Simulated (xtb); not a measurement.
# B2H2Cl2F2 (SMILES Cl[BH-]1[F+][BH-](Cl)[F+]1), step by step, part 2 of 2

xtb 6.7.1 later snapshot. The steps go on from the part before.

### Step 4. The doublet cation: an optimisation with harmonic vibrations at GFN1-xTB (ALPB nitromethane) (run 3)

The input, input.xyz:

```xyz
8
start
Cl     0.64974    -1.89468     1.50067
B      0.86767    -0.40270     0.60276
F      0.33113    -0.55542    -0.84340
B     -0.86786     0.40295    -0.60292
Cl    -0.65027     1.89460    -1.50088
F     -0.33070     0.55566     0.84350
H      1.85850     0.22294     0.58012
H     -1.85822    -0.22334    -0.57984
```

Launch:

```sh
xtb input.xyz -c 1 -u 1 --alpb nitromethane --ohess tight --gfn 1 > input.out 2> xtb.err
```

The program printed (excerpt; [...] marks lines left out):

```text
* xtb version 6.7.1
[...]
      * Solvation model:               ALPB
        Solvent                        nitromethane
[...]
        Solvent mass                       6.1040E+01 g/mol
[...]
          :  # basis functions                  40          :
[...]
          :  # electrons                        35          :
[...]
          :  Hamiltonian                  GFN1-xTB          :
[...]
          :  net charge                          1          :
          :  unpaired electrons                  1          :
[...]
   *** convergence criteria satisfied after 11 iterations ***
[...]
   *** GEOMETRY OPTIMIZATION CONVERGED AFTER 6 ITERATIONS ***
[...]
   *** convergence criteria satisfied after 3 iterations ***
[...]
         ::                     SUMMARY                     ::
         :::::::::::::::::::::::::::::::::::::::::::::::::::::
         :: total energy             -22.301024510712 Eh    ::
         :: w/o Gsasa/hb/shift       -22.297536964379 Eh    ::
         :: gradient norm              0.000299659707 Eh/a0 ::
         :: HOMO-LUMO gap              7.816539915641 eV    ::
         ::.................................................::
         :: SCC energy               -22.363371318301 Eh    ::
         :: -> electrostatic           0.141498415492 Eh    ::
         :: -> Gsolv                  -0.074665770980 Eh    ::
         ::    -> Gelec               -0.071178224647 Eh    ::
         ::    -> Gsasa               -0.008916104706 Eh    ::
         ::    -> Ghb                 -0.000127278491 Eh    ::
         ::    -> Gshift               0.005555836864 Eh    ::
         :: repulsion energy           0.065170072113 Eh    ::
         :: dispersion energy         -0.002823264524 Eh    ::
         :: halogen bond corr.         0.000000000000 Eh    ::
[...]
        18        1.0355           -0.5116063             -13.9215 (HOMO)
        19                         -0.2243537              -6.1050 (LUMO)
[...]
          | TOTAL ENERGY              -22.301024511094 Eh   |
          | TOTAL ENTHALPY            -22.261690210466 Eh   |
          | TOTAL FREE ENERGY         -22.301277447617 Eh   |
          | GRADIENT NORM               0.000299671419 Eh/α |
[...]
```

Standard error:

```text
normal termination of xtb
```

It also wrote vibspectrum:

```text
$vibrational spectrum
#  mode     symmetry     wave number   IR intensity    selection rules
#                         cm**(-1)      (km*mol⁻¹)        IR
     1                      -0.00         0.00000          -
     2                      -0.00         0.00000          -
     3                      -0.00         0.00000          -
     4                      -0.00         0.00000          -
     5                      -0.00         0.00000          -
     6                       0.00         0.00000          -
     7        a             56.85         0.14483         YES
     8        a            152.70         1.54120         YES
     9        a            212.05         0.00001         NO
    10        a            270.50         0.00028         NO
    11        a            309.90         0.00000         NO
    12        a            366.40       192.07291         YES
    13        a            414.20        15.37727         YES
    14        a            540.30         0.00002         NO
    15        a            608.15       287.05176         YES
    16        a            685.89         0.00041         NO
    17        a            769.89       118.26957         YES
    18        a            806.15         0.00019         NO
    19        a            818.64        91.21260         YES
    20        a            830.77         0.00040         NO
    21        a            910.99        84.34416         YES
    22        a            911.07         8.84731         YES
    23        a           2501.43       213.62931         YES
    24        a           2516.01         0.01340         YES
$end
```

It took 0.39 s on 1 thread of Arm Neoverse V1, shared host.

### Step 5. A single-point energy at GFN1-xTB (ALPB nitromethane) (run 4)

The input, input.xyz:

```xyz
8
B2Cl2F2H2
Cl     0.696539    -1.899614     1.522098
B      0.843975    -0.424106     0.608463
F      0.326288    -0.547935    -0.832351
B     -0.844108     0.424212    -0.608581
Cl    -0.696741     1.899628    -1.522176
F     -0.326077     0.548059     0.832354
H      1.852404     0.191674     0.598217
H     -1.852291    -0.191908    -0.598014
```

Launch:

```sh
xtb input.xyz --gfn 1 --alpb nitromethane --sp | tee out.txt
```

The program printed (excerpt; [...] marks lines left out):

```text
* xtb version 6.7.1
[...]
      * Solvation model:               ALPB
        Solvent                        nitromethane
[...]
        Solvent mass                       6.1040E+01 g/mol
[...]
          :  # basis functions                  40          :
[...]
          :  # electrons                        36          :
[...]
          :  Hamiltonian                  GFN1-xTB          :
[...]
          :  net charge                          0          :
          :  unpaired electrons                  0          :
[...]
   *** convergence criteria satisfied after 10 iterations ***
[...]
         ::                     SUMMARY                     ::
         :::::::::::::::::::::::::::::::::::::::::::::::::::::
         :: total energy             -22.788286116299 Eh    ::
         :: w/o Gsasa/hb/shift       -22.784910710931 Eh    ::
         :: gradient norm              0.026125256296 Eh/a0 ::
         :: HOMO-LUMO gap              8.178940774018 eV    ::
         ::.................................................::
         :: SCC energy               -22.850632866018 Eh    ::
         :: -> electrostatic           0.039537658985 Eh    ::
         :: -> Gsolv                  -0.004429639371 Eh    ::
         ::    -> Gelec               -0.001054234003 Eh    ::
         ::    -> Gsasa               -0.008916103401 Eh    ::
         ::    -> Ghb                 -0.000015138832 Eh    ::
         ::    -> Gshift               0.005555836864 Eh    ::
         :: repulsion energy           0.065170014466 Eh    ::
         :: dispersion energy         -0.002823264746 Eh    ::
         :: halogen bond corr.         0.000000000000 Eh    ::
[...]
        18        2.0000           -0.4660207             -12.6811 (HOMO)
        19                         -0.1654502              -4.5021 (LUMO)
[...]
          | TOTAL ENERGY              -22.788286116299 Eh   |
          | GRADIENT NORM               0.026125256296 Eh/α |
          | HOMO-LUMO GAP               8.178940774018 eV   |
           -------------------------------------------------
[...]
```

Standard error:

```text
normal termination of xtb
```

It took 0.026 s on 1 thread of Arm Neoverse V1, shared host.

### Step 6. Charged excitations at GFN1-xTB (ALPB nitromethane) (run 5)

The input, .CHRG:

```
0
```

The input, .UHF:

```
0
```

The input, input.xyz:

```xyz
8

Cl     0.64973700    -1.89468300     1.50067200
B      0.86766800    -0.40270300     0.60275800
F      0.33112600    -0.55542000    -0.84340400
B     -0.86785500     0.40295000    -0.60292200
Cl    -0.65026700     1.89459600    -1.50087900
F     -0.33069800     0.55566000     0.84350300
H      1.85850000     0.22293500     0.58011500
H     -1.85822200    -0.22334500    -0.57984300
```

Launch:

```sh
xtb input.xyz --alpb nitromethane --vipea | tee out.txt
```

The program printed (excerpt; [...] marks lines left out):

```text
* xtb version 6.7.1
[...]
      * Solvation model:               ALPB
        Solvent                        nitromethane
[...]
        Solvent mass                       6.1040E+01 g/mol
[...]
          :  # basis functions                  40          :
[...]
          :  # electrons                        36          :
[...]
          :  Hamiltonian                  GFN1-xTB          :
[...]
          :  net charge                          0          :
          :  unpaired electrons                  0          :
[...]
   *** convergence criteria satisfied after 10 iterations ***
[...]
         ::                     SUMMARY                     ::
         :::::::::::::::::::::::::::::::::::::::::::::::::::::
         :: total energy             -22.789640833965 Eh    ::
         :: w/o Gsasa/hb/shift       -22.786217095242 Eh    ::
         :: gradient norm              0.000235114644 Eh/a0 ::
         :: HOMO-LUMO gap              8.140902994608 eV    ::
         ::.................................................::
         :: SCC energy               -22.849897832617 Eh    ::
         :: -> electrostatic           0.041119277645 Eh    ::
         :: -> Gsolv                  -0.004717485452 Eh    ::
         ::    -> Gelec               -0.001293746728 Eh    ::
         ::    -> Gsasa               -0.008957748796 Eh    ::
         ::    -> Ghb                 -0.000021826792 Eh    ::
         ::    -> Gshift               0.005555836864 Eh    ::
         :: repulsion energy           0.063096121327 Eh    ::
         :: dispersion energy         -0.002839122676 Eh    ::
         :: halogen bond corr.         0.000000000000 Eh    ::
[...]
        19        0.7202           -0.0882737              -2.4020 (HOMO)
        20        0.2797           -0.0864768              -2.3532 (LUMO)
[...]
          | TOTAL ENERGY              -22.917479968556 Eh   |
          | GRADIENT NORM               0.111908112383 Eh/α |
          | HOMO-LUMO GAP               0.048897558396 eV   |
           -------------------------------------------------
[...]
```

Standard error:

```text
normal termination of xtb
```

Run time: 0.042 s. Hardware: 1 thread of Arm Neoverse V1, shared host.

### Step 7. What came out

This closing draws on all 2 parts.

```
                                                               quantity          value
                               run 1, GFN1-xTB: total energy at the end   -22.78964 Eh
                                         run 1, GFN1-xTB: dipole moment         0.01 D
                                           run 1, GFN1-xTB: HOMO energy      -12.76 eV
                                           run 1, GFN1-xTB: LUMO energy       -4.61 eV
                                         run 1, GFN1-xTB: HOMO–LUMO gap        8.14 eV
                                     run 1, GFN1-xTB: dispersion energy   -7.45 kJ/mol
                            run 1, GFN1-xTB: solvent term in the energy   -12.4 kJ/mol
                            run 1, GFN1-xTB: lowest harmonic wavenumber        63 cm⁻¹
                           run 1, GFN1-xTB: highest harmonic wavenumber      2631 cm⁻¹
                                     run 1, GFN1-xTB: zero-point energy    86.4 kJ/mol
                                    doublet cation, run 2: total energy   -22.29999 Eh
                     doublet cation, run 2: HOMO energy (partly filled)      -13.99 eV
                                     doublet cation, run 2: LUMO energy       -6.18 eV
                               doublet cation, run 2: dispersion energy   -7.45 kJ/mol
                      doublet cation, run 2: solvent term in the energy  -196.1 kJ/mol
                         doublet cation, run 3: total energy at the end   -22.30102 Eh
                     doublet cation, run 3: HOMO energy (partly filled)      -13.92 eV
                                     doublet cation, run 3: LUMO energy       -6.11 eV
                               doublet cation, run 3: dispersion energy   -7.41 kJ/mol
                      doublet cation, run 3: solvent term in the energy  -196.0 kJ/mol
                      doublet cation, run 3: lowest harmonic wavenumber        57 cm⁻¹
                     doublet cation, run 3: highest harmonic wavenumber      2516 cm⁻¹
                               doublet cation, run 3: zero-point energy    81.8 kJ/mol
                                          run 4, GFN1-xTB: total energy   -22.78829 Eh
                                         run 4, GFN1-xTB: dipole moment         0.00 D
                                           run 4, GFN1-xTB: HOMO energy      -12.68 eV
adiabatic ionisation energy (to the doublet cation, no zero-point term)      13.296 eV
```

No empirical shift is applied, and without it xTB methods put this difference several eV too high. The adiabatic ionisation energy (to the doublet cation, no zero-point term) is 13.30 eV (1283 kJ/mol). All 18 modes (run 1, GFN1-xTB) are real, so the shape is a minimum at this level. Mulliken charges (doublet cation, run 2) run from -0.25 on F3 to +0.53 on B2. All 18 modes (doublet cation, run 3) are real, so the shape is a minimum at this level. Mulliken charges (doublet cation, run 3) run from -0.24 on F3 to +0.53 on B2.
